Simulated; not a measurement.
# AlRh: the cost of one run

Program: an electronic-structure code. Level of theory: DFT PBE, scalar-relativistic, plane waves, PAW. These are calculated values, not measurements.

## (1) The system as given

The structure is trigonal, space group P-3m1 (No. 164). The conventional cell has a = 3.905 Å, b = 3.905 Å, c = 5.069 Å, α = 90.00°, β = 90.00°, γ = 120.00°. Around Al (site symmetry 3m) lie 3 Al at 2.26 Å and 6 Rh at 2.57 to 2.61 Å. Around Rh (site symmetry 3m) lie 2 Rh at 2.52 to 2.55 Å and 6 Al at 2.57 to 2.61 Å.

Structure file:

```cif
data_structure
_symmetry_space_group_name_H-M 'P 1'
_symmetry_Int_Tables_number 1
_cell_length_a 3.9050
_cell_length_b 3.9050
_cell_length_c 5.0695
_cell_angle_alpha 90.000
_cell_angle_beta 90.000
_cell_angle_gamma 120.000
_cell_volume 66.95
loop_
_atom_site_label
_atom_site_type_symbol
_atom_site_fract_x
_atom_site_fract_y
_atom_site_fract_z
_atom_site_occupancy
Al1 Al 0.33333 0.66667 0.99319 1
Al2 Al 0.66667 0.33333 0.00681 1
Rh1 Rh 0.00000 0.00000 0.74808 1
Rh2 Rh 0.00000 0.00000 0.25192 1
```

The cell is invented: random cell by space group and Wyckoff sites (P-3m1, No. 164). Lengths come from tabulated atomic sizes and are only a guess.

## (2) The guess as it stands, on a coarse mesh

File input.yaml:

```yaml
crystal:
  lattice:
    - [3.90498029, 0.0, 0.0]
    - [-1.95249014, 3.38181213, 0.0]
    - [0.0, 0.0, 5.0694643]
  atoms:
    - { symbol: Al, position: [0.33333333, 0.66666667, 0.99319197] }
    - { symbol: Al, position: [0.66666667, 0.33333333, 0.00680803] }
    - { symbol: Rh, position: [0.0, 0.0, 0.74807825] }
    - { symbol: Rh, position: [0.0, 0.0, 0.25192175] }
basis:
  ecutwfc: 420
kpoints:
  mp_grid: { grid: [6, 6, 4] }
hamiltonian:
  xc: pbe
scf:
  occupations: { method: gaussian, width: 0.1 }
  lower_state_search: "off"
output:
  forces: true
  stress: true
  eigenvalues: true
```

Started as:

```
dft run input.yaml --threads 1 --pin off --max-ram 2560MiB --backend cpu --events-out ev --progress --plain --runs-dir out
```

**Question.** How long does this run take on 1 thread of Intel Xeon Platinum 8259CL at 2.50GHz (Skylake/Cascade Lake), shared host, and how much memory does it need?

About 2.4 s, with a peak of 0.4 GiB.
